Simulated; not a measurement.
**Nudged elastic band run: NaCa4Cl4F4**

Input file:

```yaml
crystal:
  lattice:
    - [-3.894, -3.894, 0.0]
    - [3.894, -3.894, 0.0]
    - [0.0, 0.0, 6.818]
  atoms:
    - { symbol: Ca, position: [0.24384695, 0.7499222, 0.21936423] }
    - { symbol: Ca, position: [0.23007874, 0.27192116, 0.89321736] }
    - { symbol: Cl, position: [0.23533288, 0.67530509, 0.64351284] }
    - { symbol: Cl, position: [0.2535541, 0.24885671, 0.30701885] }
    - { symbol: F, position: [0.51246135, 0.51671114, 0.01185464] }
    - { symbol: F, position: [-0.021991, 0.52192483, 0.03023646] }
    - { symbol: Ca, position: [0.75150553, 0.25527357, 0.21823996] }
    - { symbol: Ca, position: [0.76751046, 0.73232324, 0.81236874] }
    - { symbol: Cl, position: [0.83709441, 0.25871266, 0.64205283] }
    - { symbol: Cl, position: [0.73454328, 0.76301396, 0.37000528] }
    - { symbol: F, position: [-0.01396944, -0.01269155, 0.01271572] }
    - { symbol: F, position: [0.50781971, -0.00410549, -0.03997527] }
    - { symbol: Na, position: [0.45222853, 0.0532501, 0.58291595] }
magnetization:
  spin_polarized: true
basis:
  ecutwfc: 420.0
kpoints:
  mp_grid: { grid: [2, 2, 2] }
hamiltonian:
  xc: pbe
scf:
  occupations: { method: gaussian, width: 0.05 }
  lower_state_search: "off"
neb:
  images: 5
  f_tol: 0.05
  initial_path: idpp
  max_iterations: 80
  final_atoms:
    - { symbol: Ca, position: [0.25368522, 0.74762405, 0.21875423] }
    - { symbol: Ca, position: [0.27034448, 0.26910197, 0.89365297] }
    - { symbol: Cl, position: [0.25623415, 0.66176612, 0.64270299] }
    - { symbol: Cl, position: [0.24789502, 0.24560902, 0.307453] }
    - { symbol: F, position: [0.52048564, 0.52112059, 0.03061429] }
    - { symbol: F, position: [-0.01400514, 0.51345569, 0.01335226] }
    - { symbol: Ca, position: [0.7488357, 0.25493743, 0.21927681] }
    - { symbol: Ca, position: [0.73083105, 0.73189452, 0.81271479] }
    - { symbol: Cl, position: [0.67443233, 0.26449959, 0.64408174] }
    - { symbol: Cl, position: [0.76099912, 0.76485529, 0.37051104] }
    - { symbol: F, position: [-0.00626225, -0.00798721, -0.0385613] }
    - { symbol: F, position: [0.51474408, -0.0134842, 0.01194317] }
    - { symbol: Na, position: [0.05182302, 0.04714487, 0.58314139] }
  order_check: true
```

Run as:

```bash
$ dft run input.yaml --threads 2 --pin off --max-ram 5120MiB --backend cpu --events-out ev --progress --plain --runs-dir out
```

Output, in part (warnings, iteration lines):

```
NEB end point (image 0): max|allowed force component| = 2.295e-2 eV/Å (the criterion of neb.relax_end_points is 1.000e-2)
NEB end point (image 6): max|allowed force component| = 2.005e-2 eV/Å (the criterion of neb.relax_end_points is 1.000e-2)
NEB iter   1: max|band force component| = 1.319e0 eV/Å  barrier→ = 0.6818 eV  barrier← = 0.6819 eV  Δτ_max = 0.1689 Å  (85 SCF iters)
NEB iter   2: max|band force component| = 4.988e-1 eV/Å  barrier→ = 0.4680 eV  barrier← = 0.4681 eV  CI = image 3  Δτ_max = 0.0878 Å  (47 SCF iters)
NEB iter   3: max|band force component| = 1.558e-1 eV/Å  barrier→ = 0.4095 eV  barrier← = 0.4096 eV  CI = image 3  Δτ_max = 0.0354 Å  (37 SCF iters)
NEB iter   4: max|band force component| = 8.269e-2 eV/Å  barrier→ = 0.4003 eV  barrier← = 0.4004 eV  CI = image 3  Δτ_max = 0.0194 Å  (37 SCF iters)
NEB iter   5: max|band force component| = 3.605e-2 eV/Å  barrier→ = 0.3985 eV  barrier← = 0.3986 eV  CI = image 3  Δτ_max = 0.0000 Å  (312 SCF iters)
```

The run converged. By the program's own check the climbing image is a first-order saddle point (lowest curvatures found: -1.50 and 0.21 eV/Å²). Limits of this set-up: coarse k mesh.

Final band:

| image | path coordinate (Å) | energy (eV) |
| --- | --- | --- |
| 0 | 0.00 | 0.00 |
| 1 | 0.45 | 0.06 |
| 2 | 0.91 | 0.27 |
| 3 | 1.36 | 0.40 |
| 4 | 1.79 | 0.28 |
| 5 | 2.21 | 0.08 |
| 6 | 2.64 | 0.00 |

Time of the run: 3.1 min on 2 threads of Arm Neoverse V1 (shared host), peak memory 1.2 GiB.
